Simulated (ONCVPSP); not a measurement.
# Pseudopotential generation for copper: ONCV, PBE

Aim: build the potential from the settings below, then test how well it stands in for the atom: other configurations, scattering, ghost states and the plane-wave cutoff that it needs.

Method: ONCVPSP 4.0.1, PBE, scalar-relativistic.

## Step 1: Settings

The settings as typed:

```json
{"element": "copper (Cu, Z = 29)", "type": "optimised norm-conserving Vanderbilt (ONCV)", "frozen core": "[Ne]", "valence charge": "19", "reference configuration": "3s2 3p6 3d10 (charge +1)", "partial waves": "3s: rc 0.80 bohr, ncon 4, nbas 8, qcut 9.5 1/bohr, 1 projector; 3p: rc 0.90 bohr, ncon 4, nbas 8, qcut 16.4 1/bohr, 3 projectors, debl 2.2 Ha; 3d: rc 1.25 bohr, ncon 4, nbas 8, qcut 10.7 1/bohr, 2 projectors, debl 2.4 Ha; f scattering state at 0.02 Ha: rc 1.20 bohr, ncon 5, nbas 8, qcut 8.4 1/bohr, 2 projectors, debl 3.8 Ha", "local potential": "polynomial inside 0.50 bohr (lpopt 5, dvloc0 6 Ha)", "core correction": "not asked for"}
```

An earlier all-electron run gives the scale for the radii.

All-electron outer shells of the reference configuration (PBE, scalar-relativistic, ld1.x):

```
shell  level (eV)  outermost node (bohr)  outermost maximum (bohr)
   3s     -123.32                   0.29                      0.61
   3p      -80.79                   0.26                      0.62
   3d      -13.66                      –                      0.60
   4s      -11.89                   0.89                      2.13
   4p       -6.55                   0.97                      2.81
```

## Step 2: Generating the potential

Cu.dat reads:

```
# ATOM AND REFERENCE CONFIGURATION
# atsym  z   nc   nv     iexc    psfile
  Cu 29.00    3    3        4      upf
#
#   n    l    f
    1    0    2.00
    2    0    2.00
    2    1    6.00
    3    0    2.00
    3    1    6.00
    3    2   10.00
#
# PSEUDOPOTENTIAL AND OPTIMIZATION
# lmax
    3
#
#   l,   rc,      ep,       ncon, nbas, qcut
    0    0.80    0.00    4    8    9.50
    1    0.90    0.00    4    8   16.40
    2    1.25    0.00    4    8   10.70
    3    1.20    0.02    5    8    8.40
#
# LOCAL POTENTIAL
# lloc, lpopt,  rc(5),   dvloc0
    4    5    0.50    6.00
#
# VANDERBILT-KLEINMAN-BYLANDER PROJECTORs
# l, nproj, debl
    0    1    3.90
    1    3    2.20
    2    2    2.40
    3    2    3.80
#
# MODEL CORE CHARGE
# icmod, fcfact, rcfact
    0    0.00    0.00
#
# LOG DERIVATIVE ANALYSIS
# epsh1, epsh2, depsh
   -6.00    5.00    0.04
#
# OUTPUT GRID
# rlmax, drl
    6.00    0.01
#
# TEST CONFIGURATIONS
# ncnf
    4
# nvcnf
#   n    l    f
    4
    3    0    2.00
    3    1    6.00
    3    2   10.00
    4    0    1.00
#
    3
    3    0    2.00
    3    1    6.00
    3    2    9.00
#
    3
    3    0    2.00
    3    1    6.00
    3    2    8.00
#
    4
    3    0    2.00
    3    1    6.00
    3    2   10.00
    4    0    0.50
#
```

Command:

```bash
$ oncvpsp.x < Cu.dat > Cu.out
```

What the program wrote to Cu.out (without the consistency checks and plot data):

```text
ONCVPSP  (Optimized Norm-Conservinng Vanderbilt PSeudopotential)
scalar-relativistic version 4.0.1

#   n    l    f        energy (Ha)
    1    0    2.00    -3.2559187E+02
    2    0    2.00    -3.9352904E+01
    2    1    6.00    -3.4006787E+01
    3    0    2.00    -4.5320059E+00
    3    1    6.00    -2.9691310E+00
    3    2   10.00    -5.0194273E-01

Reference configufation results
  iterations    33
  all-electron total energy (Ha)   -1.65454971D+03

Begin loop to  construct optimized pseudo wave functions
and semi-local pseudopoentials for all angular momenta

Calculating optimized projector #   1

 for l=   0

    Fraction of norm inside rc  0.676903
    Optimizing pswf for qcut=   9.48 a_B^-1,  ecut=  44.98 Ha
    Residual kinetic energy error=  1.04D-02 Ha

    Energy error per electron        Cutoff
         Ha          eV             Ha
         0.01000     0.27211       45.59
         0.00100     0.02721      230.88
         0.00010     0.00272      282.64
         0.00001     0.00027      387.84

WARNING wellstate: negative energy specified for n= 4 l=  1
WARNING scattering state with energy  0.25000000
WARNING will be used for the first projector

   Wellstate for l =  1  n =  5
     eigenvalue =   0.2500
     asymptotic potential =   0.7500
     half-point radius =  6.4650

   Wellstate for l =  1  n =  5
     eigenvalue =   2.4500
     asymptotic potential =   2.9500
     half-point radius =  2.3566

Calculating optimized projector #   1

 for l=   1

    Fraction of norm inside rc  0.730699
    Optimizing pswf for qcut=  16.42 a_B^-1,  ecut= 134.80 Ha
    Residual kinetic energy error=  7.61D-08 Ha

    Energy error per electron        Cutoff
         Ha          eV             Ha
         0.01000     0.27211       34.04
         0.00100     0.02721       71.69
         0.00010     0.00272       94.41
         0.00001     0.00027      109.91

Calculating optimized projector #   2

 for l=   1

    Fraction of norm inside rc  0.016252
    Optimizing pswf for qcut=  16.42 a_B^-1,  ecut= 134.80 Ha
    Residual kinetic energy error=  7.29D-09 Ha

    Energy error per electron        Cutoff
         Ha          eV             Ha
         0.01000     0.27211       21.60
         0.00100     0.02721       32.30
         0.00010     0.00272       64.03
         0.00001     0.00027       92.35

Calculating optimized projector #   3

 for l=   1

    Fraction of norm inside rc  0.031740
    Optimizing pswf for qcut=  16.42 a_B^-1,  ecut= 134.80 Ha
    Residual kinetic energy error=  4.32D-08 Ha

    Energy error per electron        Cutoff
         Ha          eV             Ha
         0.01000     0.27211       27.80
         0.00100     0.02721       38.14
         0.00010     0.00272       81.42
         0.00001     0.00027      102.87

   Wellstate for l =  2  n =  5
     eigenvalue =   1.8981
     asymptotic potential =   2.3981
     half-point radius =  3.2651

Calculating optimized projector #   1

 for l=   2

    Fraction of norm inside rc  0.738548
    Optimizing pswf for qcut=  10.71 a_B^-1,  ecut=  57.37 Ha
    Residual kinetic energy error=  3.29D-04 Ha

    Energy error per electron        Cutoff
         Ha          eV             Ha
         0.01000     0.27211       46.09
         0.00100     0.02721       53.48
         0.00010     0.00272      103.80
         0.00001     0.00027      161.68

Calculating optimized projector #   2

 for l=   2

    Fraction of norm inside rc  0.059806
    Optimizing pswf for qcut=  10.71 a_B^-1,  ecut=  57.37 Ha
    Residual kinetic energy error=  4.06D-04 Ha

    Energy error per electron        Cutoff
         Ha          eV             Ha
         0.01000     0.27211       44.31
         0.00100     0.02721       53.86
         0.00010     0.00272       82.42
         0.00001     0.00027      180.01

   Wellstate for l =  3  n =  4
     eigenvalue =   0.0200
     asymptotic potential =   0.5200
     half-point radius = 21.6308

   Wellstate for l =  3  n =  5
     eigenvalue =   3.8200
     asymptotic potential =   4.3200
     half-point radius =  2.5584

Calculating optimized projector #   1

 for l=   3

    Fraction of norm inside rc  0.000009
    Optimizing pswf for qcut=   8.41 a_B^-1,  ecut=  35.38 Ha
    Residual kinetic energy error=  5.56D-08 Ha

    Energy error per electron        Cutoff
         Ha          eV             Ha
         0.01000     0.27211        0.38
         0.00100     0.02721        0.85
         0.00010     0.00272        1.87
         0.00001     0.00027        5.68

Calculating optimized projector #   2

 for l=   3

    Fraction of norm inside rc  0.099365
    Optimizing pswf for qcut=   8.41 a_B^-1,  ecut=  35.38 Ha
    Residual kinetic energy error=  3.29D-03 Ha

    Energy error per electron        Cutoff
         Ha          eV             Ha
         0.01000     0.27211       28.20
         0.00100     0.02721       42.27
         0.00010     0.00272       77.95
         0.00001     0.00027      138.97

Construct Vanderbilt / Kleinmman-Bylander projectors

B matrix Hermiticity error, ll=   1
   1   2   -2.7603E-04
   1   3   -7.2516E-04
   2   3   -5.7888E-05

  Orthonormal projector coefficients  2.2225E+01  3.9079E+00  3.2346E-01

B matrix Hermiticity error, ll=   2
   1   2   -2.3849E-04

  Orthonormal projector coefficients -8.8649E+00 -6.2655E+00

B matrix Hermiticity error, ll=   3
   1   2    8.8360E-07

  Orthonormal projector coefficients -3.0727E+01 -1.0643E+01

Pseudoatom total energy -192.011752

Diagnostic tests using Vanderbilt-Kleinman-Bylander pseudopotentials
  1 or more projectors used as specified by nproj input data

   l    rcore       rmatch      e in        delta e   norm test  slope test

   0   0.8037914   0.8281963  -4.5320059  -0.0001084   0.9999877   1.0000372

   1   0.9005441   0.9278866  -2.9691310  -0.0000363   1.0002125   1.0002634
   1   0.9005441   0.9278866   0.2500000   0.0000431   1.0004948   1.0004948
   1   0.9005441   0.9278866   2.4500000   0.0001127   1.0006245   1.0006245

   2   1.2513936   1.2893886  -0.5019427  -0.0000048   1.0001271   1.0001335
   2   1.2513936   1.2893886   1.8980573   0.0000366   1.0003140   1.0003140

   3   1.2000741   1.2365110   0.0200000   0.0000526   1.0000699   1.0000699
   3   1.2000741   1.2365110   3.8200000   0.0000945   1.0002962   1.0002962

 Testing for bound ghosts
   n   l    E NL Schr. Eq   E Basis Diag.   E Cutoff

   1   0       -4.532114       -4.530812    291.02

   2   1       -2.969167       -2.967892    487.23

   3   2       -0.501948       -0.495931    219.99

   4   3       -0.032007        1.127061    266.44

 Testing for highly-localized positive-energy ghosts
       l    <radius>/rc     E Basis Diag.   E Cutoff

       0        0.769088        2.533888    291.02  WARNING - GHOST(+)

       3        0.789624       11.208565    266.44  WARNING - GHOST(+)

Test configuration 0

   n   l     f        eae           eps        diff
   1   0  2.0000 -325.59186900
   2   0  2.0000  -39.35290449
   2   1  6.0000  -34.00678728
   3   0  2.0000   -4.53200588   -4.53211429   -1.08D-04
   3   1  6.0000   -2.96913099   -2.96916729   -3.63D-05
   3   2 10.0000   -0.50194273   -0.50194754   -4.80D-06

    Total energies and differences
      AE_ref= -1.65454971D+03  AE_tst= -1.65454971D+03  dif=  0.00D+00
      PS_ref= -1.92011752D+02  PS_tst= -1.92011752D+02  dif=  3.07D-12
      PSP excitation error= -3.07D-12

Test configuration 1

   n   l     f        eae           eps        diff
   1   0  2.0000 -325.27451999
   2   0  2.0000  -39.04522397
   2   1  6.0000  -33.69828223
   3   0  2.0000   -4.21529237   -4.20539036    9.90D-03
   3   1  6.0000   -2.65123870   -2.64106680    1.02D-02
   3   2 10.0000   -0.18516466   -0.17557055    9.59D-03
   4   0  1.0000   -0.16941097   -0.18026690   -1.09D-02

    Total energies and differences
      AE_ref= -1.65454971D+03  AE_tst= -1.65484922D+03  dif= -3.00D-01
      PS_ref= -1.92011752D+02  PS_tst= -1.92326900D+02  dif= -3.15D-01
      PSP excitation error=  1.56D-02

Test configuration 2

   n   l     f        eae           eps        diff
   1   0  2.0000 -326.21755518
   2   0  2.0000  -39.99094519
   2   1  6.0000  -34.64342349
   3   0  2.0000   -5.15541721   -5.15541922   -2.01D-06
   3   1  6.0000   -3.58743895   -3.58758633   -1.47D-04
   3   2  9.0000   -1.08881248   -1.08789291    9.20D-04

    Total energies and differences
      AE_ref= -1.65454971D+03  AE_tst= -1.65376575D+03  dif=  7.84D-01
      PS_ref= -1.92011752D+02  PS_tst= -1.91228032D+02  dif=  7.84D-01
      PSP excitation error=  2.35D-04

Test configuration 3

   n   l     f        eae           eps        diff
   1   0  2.0000 -326.98917842
   2   0  2.0000  -40.78273461
   2   1  6.0000  -35.43330306
   3   0  2.0000   -5.90521701   -5.90394836    1.27D-03
   3   1  6.0000   -4.32924979   -4.32838639    8.63D-04
   3   2  8.0000   -1.79749025   -1.79186832    5.62D-03

    Total energies and differences
      AE_ref= -1.65454971D+03  AE_tst= -1.65233181D+03  dif=  2.22D+00
      PS_ref= -1.92011752D+02  PS_tst= -1.89796791D+02  dif=  2.21D+00
      PSP excitation error=  2.94D-03

Test configuration 4

   n   l     f        eae           eps        diff
   1   0  2.0000 -325.42463590
   2   0  2.0000  -39.19106666
   2   1  6.0000  -33.84449351
   3   0  2.0000   -4.36527124   -4.35982929    5.44D-03
   3   1  6.0000   -2.80180085   -2.79621778    5.58D-03
   3   2 10.0000   -0.33555824   -0.33034340    5.21D-03
   4   0  0.5000   -0.29759291   -0.31318373   -1.56D-02

    Total energies and differences
      AE_ref= -1.65454971D+03  AE_tst= -1.65473295D+03  dif= -1.83D-01
      PS_ref= -1.92011752D+02  PS_tst= -1.92204078D+02  dif= -1.92D-01
      PSP excitation error=  9.09D-03
```

Run time: 5 s. Hardware: 1 thread of AMD EPYC 9R45, shared host.

The projector energies used in the p channel were -2.969, 0.250, 2.450 Ha; the program set a typed value aside.

All-electron and pseudo partial waves u(r) = r·R(r), from the program's wave files:

| r (bohr) | 3s AE | 3s PS | 3p AE | 3p PS |
| --- | --- | --- | --- | --- |
| 0.062 | 0.0761 | 0.1136 | -0.4245 | 0.0318 |
| 0.125 | -0.6008 | 0.2340 | -0.6529 | 0.1258 |
| 0.188 | -0.6575 | 0.3695 | -0.4600 | 0.2726 |
| 0.250 | -0.2970 | 0.5243 | -0.0691 | 0.4536 |
| 0.312 | 0.1904 | 0.6937 | 0.3481 | 0.6510 |
| 0.375 | 0.6431 | 0.8633 | 0.7081 | 0.8458 |
| 0.438 | 0.9826 | 1.0167 | 0.9718 | 1.0136 |
| 0.500 | 1.1937 | 1.1453 | 1.1363 | 1.1362 |
| 0.562 | 1.2989 | 1.2427 | 1.2209 | 1.2095 |
| 0.625 | 1.3216 | 1.2915 | 1.2430 | 1.2336 |
| 0.688 | 1.2848 | 1.2772 | 1.2191 | 1.2144 |
| 0.750 | 1.2113 | 1.2109 | 1.1656 | 1.1639 |
| 0.812 | 1.1167 | 1.1167 | 1.0937 | 1.0933 |
| 0.875 | 1.0104 | 1.0104 | 1.0105 | 1.0103 |
| 0.938 | 0.9021 | 0.9021 | 0.9232 | 0.9230 |
| 1.000 | 0.7987 | 0.7987 | 0.8376 | 0.8374 |
| 1.062 | 0.7014 | 0.7014 | 0.7549 | 0.7547 |
| 1.125 | 0.6106 | 0.6106 | 0.6754 | 0.6753 |
| 1.188 | 0.5287 | 0.5287 | 0.6016 | 0.6015 |
| 1.250 | 0.4567 | 0.4567 | 0.5349 | 0.5348 |
| 1.312 | 0.3931 | 0.3931 | 0.4742 | 0.4741 |
| 1.375 | 0.3364 | 0.3364 | 0.4185 | 0.4184 |
| 1.438 | 0.2872 | 0.2872 | 0.3685 | 0.3685 |
| 1.500 | 0.2451 | 0.2451 | 0.3246 | 0.3245 |
| 1.562 | 0.2089 | 0.2089 | 0.2854 | 0.2854 |
| 1.625 | 0.1772 | 0.1772 | 0.2501 | 0.2501 |

## Step 3: The configuration tests of the same run

Excitation and ionisation energies from 3s2 3p6 3d10, with the error of the potential.

```tsv
valence configuration	charge	ΔE all-electron (eV)	error AE − PS (meV)
3s2 3p6 3d10 4s1	0	-8.151	+424
3s2 3p6 3d9	+2	21.333	+6.4
3s2 3p6 3d8	+3	60.352	+80
3s2 3p6 3d10 4s0.5	+0.5	-4.986	+247
```

## Step 4: Scattering by logarithmic derivatives

Taken from the files of the generation run. The phase is arctan(r·R′/R) of the radial function R, unwrapped, with energies in Ha. A pole is an energy at which the radial function vanishes at the test radius. The pseudo phase is shifted by a multiple of π to meet the all-electron one at the reference energy. Levels narrower than the energy grid can be missing from the poles. The last column is the largest difference on the grid between −0.5 and +0.5 Ha.

| channel | radius (bohr) | reference (Ha) | poles AE | poles PS | window around the reference with phases within 0.05 rad (Ha) | largest difference near zero (rad) |
| --- | --- | --- | --- | --- | --- | --- |
| s | 0.81 | -4.53 | 1.65 | 0.21 | below 0.1 | 0.068 |
| p | 0.91 | -2.97 | 0.63 | 0.63 | the whole range | 0.000 |
| d | 1.27 | -0.50 | 0.44 | 0.44 | the whole range | 0.000 |
| f | 1.21 | 0.02 | none | none | the whole range | 0.000 |

Phases (rad) along the scan:

| E (Ha) | s AE | s PS | d AE | d PS |
| --- | --- | --- | --- | --- |
| -5.96 | 2.304 | 2.298 | 1.268 | 1.268 |
| -5.40 | 2.161 | 2.159 | 1.246 | 1.246 |
| -4.84 | 2.049 | 2.049 | 1.219 | 1.218 |
| -4.28 | 1.961 | 1.961 | 1.184 | 1.183 |
| -3.72 | 1.890 | 1.889 | 1.137 | 1.136 |
| -3.16 | 1.833 | 1.829 | 1.069 | 1.068 |
| -2.60 | 1.784 | 1.778 | 0.961 | 0.960 |
| -2.04 | 1.744 | 1.734 | 0.758 | 0.757 |
| -1.48 | 1.708 | 1.693 | 0.292 | 0.291 |
| -0.92 | 1.677 | 1.654 | -0.611 | -0.611 |
| -0.36 | 1.650 | 1.615 | -1.225 | -1.225 |
| 0.20 | 1.626 | 1.571 | -1.496 | -1.496 |
| 0.76 | 1.603 | 1.516 | -1.652 | -1.652 |
| 1.32 | 1.582 | 1.424 | -1.775 | -1.775 |
| 1.88 | 1.563 | 1.163 | -1.899 | -1.899 |
| 2.44 | 1.544 | -0.551 | -2.056 | -2.056 |
| 3.00 | 1.527 | -1.272 | -2.297 | -2.299 |
| 3.56 | 1.510 | -1.412 | -2.713 | -2.719 |
| 4.12 | 1.493 | -1.475 | -3.322 | -3.335 |
| 4.68 | 1.476 | -1.515 | -3.836 | -3.851 |

## Step 5: Plane-wave cutoff and ghosts

Read off the output, the cutoffs (Ha) at which the residual kinetic energy of the hardest occupied pseudo-wave falls to 1 and 0.1 mHa per electron: 231 Ha and 283 Ha.

The program's own ghost test: no bound ghost flagged; GHOST(+) flagged for s at 69.0 eV, f at 305.0 eV.

Cutoff (Ha) at which the first wave of each channel reaches a given error (Ha per electron):

| error | s | p | d | f |
| --- | --- | --- | --- | --- |
| 1.0e-02 | 45.6 | 34.0 | 46.1 | 0.4 |
| 3.2e-03 | 120.2 | 40.8 | 50.0 | 0.6 |
| 1.0e-03 | 230.9 | 71.7 | 53.5 | 0.8 |
| 3.2e-04 | 261.2 | 84.6 | 58.8 | 1.2 |
| 1.0e-04 | 282.6 | 94.4 | 103.8 | 1.9 |
| 3.2e-05 | 311.5 | 102.8 | 147.4 | 3.2 |
| 1.0e-05 | 387.8 | 109.9 | 161.7 | 5.7 |

## Step 6: Outcome

| quantity | value |
| --- | --- |
| cutoffs for 1 and 0.1 mHa per electron, occupied waves | 231 Ha and 283 Ha |
| bound ghosts | none found |
| GHOST(+) flags | s at 69 eV, f at 305 eV |
| largest test error (AE − PS) | +424 meV, for 3s2 3p6 3d10 4s1 |
| largest phase difference near zero energy, channels read | 0.068 rad |
| projector energies reset by the program | p: -2.969, 0.250, 2.450 Ha |

By total energies transferability is poor: the largest error is 424 meV on 8.2 eV, for 3s2 3p6 3d10 4s1. It counts as very hard, with 231 Ha needed at the looser tolerance. At the looser tolerance the 3s wave is the slowest; 3p needs 72 Ha. The program's ghost test flags no bound state. Of the channels read, s scatters worst near zero energy, by up to 0.07 rad. In the s channel the atom's pole at 1.65 Ha sits lower, at 0.21 Ha, in the pseudo curve. The program also flags highly localised states, GHOST(+) (s, f). These are tests on the free atom; a crystal test is still owed.
